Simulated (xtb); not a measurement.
# C4H11Si (SMILES [CH2][Si](C)(C)C) at 3 levels

We compute a comparison of 3 runs (GFN2-xTB, GFN0-xTB, GFN1-xTB) of C4H11Si. 

The results are computed with xtb 6.7.1.

7 further runs of the same task are left out: 7 set aside as unsound or not needed.

## Step 1: Starting point

The species is C4H11Si (16 atoms), meant as a doublet with charge 0. SMILES: `[CH2][Si](C)(C)C`. The C1–H6 distance was set to 1.398 Å, away from the relaxed value.

Bond lengths: C1–Si2 1.850 Å, Si2–C3 1.920 Å, Si2–C4 1.909 Å, Si2–C5 1.910 Å, C1–H7 1.076 Å, C3–H8 1.086 Å, C3–H9 1.085 Å, C3–H10 1.085 Å, C4–H11 1.085 Å, C4–H12 1.086 Å, C4–H13 1.085 Å, C5–H14 1.085 Å, C5–H15 1.086 Å, C5–H16 1.085 Å. Some angles: C1–Si2–C3 110.7°, C1–Si2–C4 110.0°, C1–Si2–C5 110.1°, C3–Si2–C4 108.0°, C3–Si2–C5 107.7°, C4–Si2–C5 110.3°, Si2–C1–H7 122.8°, Si2–C3–H8 111.0°, Si2–C3–H9 111.1°, Si2–C3–H10 111.1°. A long bond or contact: C1–H6 1.398 Å.

## Step 2: Energy and gradient at GFN2-xTB (run 1)

start.xyz reads:

```xyz
16

C      0.30317     1.40739    -1.16060
Si     0.18111    -0.13908    -0.15211
C      1.35122    -0.05219     1.36747
C      0.69328    -1.64741    -1.20357
C     -1.60115    -0.35846     0.49758
H     -0.47671     2.53981    -0.90632
H      0.98616     1.51309    -1.98497
H      1.28038    -0.95503     1.96625
H      1.10133     0.79005     2.00455
H      2.38515     0.06183     1.05823
H      0.02274    -1.78862    -2.04544
H      0.68344    -2.56243    -0.61862
H      1.69610    -1.52341    -1.60003
H     -2.30651    -0.48554    -0.31763
H     -1.68469    -1.22758     1.14340
H     -1.91531     0.50750     1.07162
```

On the command line:

```
$ xtb --grad --json --uhf 1 -- start.xyz > run.log 2> xtb.err
```

Output:

```text
* xtb version 6.7.1
[...]
          :  # basis functions                  37          :
[...]
          :  # electrons                        31          :
[...]
          :  Hamiltonian                  GFN2-xTB          :
[...]
          :  net charge                          0          :
          :  unpaired electrons                  1          :
[...]
   *** convergence criteria satisfied after 12 iterations ***
[...]
         ::                     SUMMARY                     ::
         :::::::::::::::::::::::::::::::::::::::::::::::::::::
         :: total energy             -15.756390096046 Eh    ::
         :: gradient norm              0.108412623348 Eh/a0 ::
         :: HOMO-LUMO gap              4.817918260347 eV    ::
         ::.................................................::
         :: SCC energy               -15.983777735578 Eh    ::
         :: -> isotropic ES            0.019449402155 Eh    ::
         :: -> anisotropic ES          0.006410561016 Eh    ::
         :: -> anisotropic XC          0.012244243509 Eh    ::
         :: -> dispersion             -0.009300096040 Eh    ::
         :: repulsion energy           0.227387639532 Eh    ::
         :: add. restraining           0.000000000000 Eh    ::
         :: total charge               0.000000000000 e     ::
         :::::::::::::::::::::::::::::::::::::::::::::::::::::
[...]
        16        1.0000           -0.3318472              -9.0300 (HOMO)
        17                         -0.1547920              -4.2121 (LUMO)
[...]
     #   Z          covCN         q      C6AA      α(0)
     1   6 C        2.350    -0.162    33.488     9.412
     2  14 Si       3.499     0.461   101.626    19.510
     3   6 C        3.647    -0.195    24.727     7.146
     4   6 C        3.648    -0.198    24.782     7.152
     5   6 C        3.648    -0.199    24.808     7.156
     6   1 H        0.543     0.009     3.966     3.334
     7   1 H        0.926     0.057     2.231     2.336
     8   1 H        0.925     0.033     2.549     2.497
     9   1 H        0.925     0.026     2.648     2.545
    10   1 H        0.925     0.024     2.666     2.553
    11   1 H        0.925     0.023     2.692     2.566
    12   1 H        0.925     0.030     2.584     2.514
    13   1 H        0.925     0.021     2.711     2.575
    14   1 H        0.925     0.022     2.704     2.571
[...]
molecular dipole:
                 x           y           z       tot (Debye)
 q only:        0.102       0.065      -0.081
   full:        0.105      -0.116       0.026       0.404
molecular quadrupole (traceless):
[...]
          | TOTAL ENERGY              -15.756390096046 Eh   |
          | GRADIENT NORM               0.108412623348 Eh/α |
          | HOMO-LUMO GAP               4.817918260347 eV   |
           -------------------------------------------------
[...]
```

Standard error:

```text
normal termination of xtb
```

Run time: 0.038 s. Hardware: 1 thread of AMD EPYC 9R14 (Zen 4), shared host.

## Step 3: Energy and forces at GFN0-xTB (run 2)

mol.xyz reads:

```xyz
16

C      0.30317     1.40739    -1.16060
Si     0.18111    -0.13908    -0.15211
C      1.35122    -0.05219     1.36747
C      0.69328    -1.64741    -1.20357
C     -1.60115    -0.35846     0.49758
H     -0.47671     2.53981    -0.90632
H      0.98616     1.51309    -1.98497
H      1.28038    -0.95503     1.96625
H      1.10133     0.79005     2.00455
H      2.38515     0.06183     1.05823
H      0.02274    -1.78862    -2.04544
H      0.68344    -2.56243    -0.61862
H      1.69610    -1.52341    -1.60003
H     -2.30651    -0.48554    -0.31763
H     -1.68469    -1.22758     1.14340
H     -1.91531     0.50750     1.07162
```

On the command line:

```
$ xtb mol.xyz --grad --gfn 0 --uhf 1 --parallel 1 > mol.out
```

Output, shortened:

```text
* xtb version 6.7.1
[...]
          :  # basis functions                  48          :
[...]
          :  # electrons                        31          :
[...]
 Zeroth order Hamiltonian       ...        0 min,  0.000 sec ( 11.059%)
[...]
         ::                     SUMMARY                     ::
         :::::::::::::::::::::::::::::::::::::::::::::::::::::
         :: total energy             -16.263494247697 Eh    ::
         :: gradient norm              0.081411460998 Eh/a0 ::
         :: HOMO-LUMO gap              4.552994242864 eV    ::
         ::.................................................::
         :: H0 energy                -16.415106927650 Eh    ::
         :: repulsion energy           0.250667078321 Eh    ::
         :: electrostat energy        -0.094484182375 Eh    ::
         :: -> Gsolv                   0.000000000000 Eh    ::
         ::    -> Gsasa                0.000000000000 Eh    ::
         ::    -> Gshift               0.000000000000 Eh    ::
         :: dispersion energy         -0.004570215993 Eh    ::
         :: short-range corr.          0.000000000000 Eh    ::
         :: add. restraining           0.000000000000 Eh    ::
         :: total charge              -0.000000000000 e     ::
         :::::::::::::::::::::::::::::::::::::::::::::::::::::
[...]
        16        1.0000           -0.3813464             -10.3770 (HOMO)
        17                         -0.2140270              -5.8240 (LUMO)
[...]
          | TOTAL ENERGY              -16.263494247697 Eh   |
          | GRADIENT NORM               0.081411460998 Eh/α |
          | HOMO-LUMO GAP               4.552994242864 eV   |
           -------------------------------------------------
[...]
```

Standard error:

```text
normal termination of xtb
```

Run time: 0.043 s. Hardware: 1 thread of AMD EPYC 9R14 (Zen 4), shared host.

## Step 4: Energy and forces at GFN1-xTB (run 3)

coord reads:

```
$coord
      0.572908269203      2.659585429989     -2.193221809419  c
      0.342248298431     -0.262819329961     -0.287451909995  si
      2.553435734117     -0.098621026992      2.584138114464  c
      1.310109327681     -3.113149935517     -2.274423340994  c
     -3.025734984445     -0.677387447181      0.940284255913  c
     -0.900851340870      4.799545308586     -1.712696581271  h
      1.863572315061      2.859329481362     -3.751055334777  h
      2.419567535448     -1.804741361349      3.715668323367  h
      2.081212072834      1.492981904213      3.788044833940  h
      4.507280266151      0.116845545738      1.999759207684  h
      0.042972372074     -3.379998161576     -3.865327073533  h
      1.291514422614     -4.842287134073     -1.169028044394  h
      3.205164479978     -2.878823896064     -3.023624160363  h
     -4.358672203711     -0.917533843099     -0.600239378143  h
     -3.183602704896     -2.319786216616      2.160707181719  h
     -3.619411343757      0.959039787700      2.025062640493  h
$end
```

On the command line:

```
$ xtb coord --uhf 1 --grad --gfn 1 | tee run.log
```

Output:

```text
* xtb version 6.7.1
[...]
          :  # basis functions                  48          :
[...]
          :  # electrons                        31          :
[...]
          :  Hamiltonian                  GFN1-xTB          :
[...]
          :  net charge                          0          :
          :  unpaired electrons                  1          :
[...]
   *** convergence criteria satisfied after 10 iterations ***
[...]
         ::                     SUMMARY                     ::
         :::::::::::::::::::::::::::::::::::::::::::::::::::::
         :: total energy             -16.128571984877 Eh    ::
         :: gradient norm              0.120180595023 Eh/a0 ::
         :: HOMO-LUMO gap              5.711347656183 eV    ::
         ::.................................................::
         :: SCC energy               -16.344550054168 Eh    ::
         :: -> electrostatic           0.002475715826 Eh    ::
         :: repulsion energy           0.221960329004 Eh    ::
         :: dispersion energy         -0.005982259713 Eh    ::
         :: halogen bond corr.         0.000000000000 Eh    ::
         :: add. restraining           0.000000000000 Eh    ::
         :: total charge               0.000000000000 e     ::
         :::::::::::::::::::::::::::::::::::::::::::::::::::::
[...]
        16        1.0000           -0.3728603             -10.1460 (HOMO)
        17                         -0.1629722              -4.4347 (LUMO)
[...]
     #   Z sym  total        # sym  WBO       # sym  WBO       # sym  WBO
 ---------------------------------------------------------------------------
     1   6 c    3.298 --     2 si   1.224     7 h    0.969     6 h    0.939
     2  14 si   4.689 --     1 c    1.224     5 c    1.013     4 c    1.013
                             3 c    0.988
     3   6 c    3.957 --     2 si   0.988    10 h    0.950     9 h    0.950
                             8 h    0.944
     4   6 c    3.954 --     2 si   1.013    11 h    0.948    13 h    0.947
                            12 h    0.946
     5   6 c    3.953 --     2 si   1.013    14 h    0.948    16 h    0.947
                            15 h    0.947
     6   1 h    1.000 --     1 c    0.939
     7   1 h    1.007 --     1 c    0.969
     8   1 h    1.000 --     3 c    0.944
     9   1 h    1.001 --     3 c    0.950
[...]
          | TOTAL ENERGY              -16.128571984877 Eh   |
          | GRADIENT NORM               0.120180595023 Eh/α |
          | HOMO-LUMO GAP               5.711347656183 eV   |
           -------------------------------------------------
[...]
```

Standard error:

```text
normal termination of xtb
```

It took 0.047 s on 1 thread of AMD EPYC 9R14 (Zen 4), shared host.

## Step 5: Overview of the runs

| run | level | energy (Eh) | dipole moment (D) | HOMO energy (eV) | LUMO energy (eV) | wall time |
| --- | --- | --- | --- | --- | --- | --- |
| 1 | GFN2-xTB | -15.756390 | 0.40 | -9.03 | -4.21 | 0.038 s |
| 2 | GFN0-xTB | -16.263494 | 0.61 | -10.38 | -5.82 | 0.043 s |
| 3 | GFN1-xTB | -16.128572 | 0.37 | -10.15 | -4.43 | 0.047 s |

## Step 6: What came out

| quantity | value |
| --- | --- |
| run 3: total energy | -16.12857 Eh |
| run 3: dipole moment | 0.37 D |
| run 3: HOMO energy (partly filled) | -10.15 eV |
| run 3: LUMO energy | -4.43 eV |
| run 3: dispersion energy | -15.71 kJ/mol |
| run 3: largest force on an atom | 4.553 eV/Å |

What this shows: The dipole moment (its size) runs from 0.37 D (GFN1-xTB) to 0.61 D (GFN0-xTB). Force-field and semi-empirical energies have zeros of their own, so their totals don't compare. All runs together took 0.13 s, the longest 0.047 s.
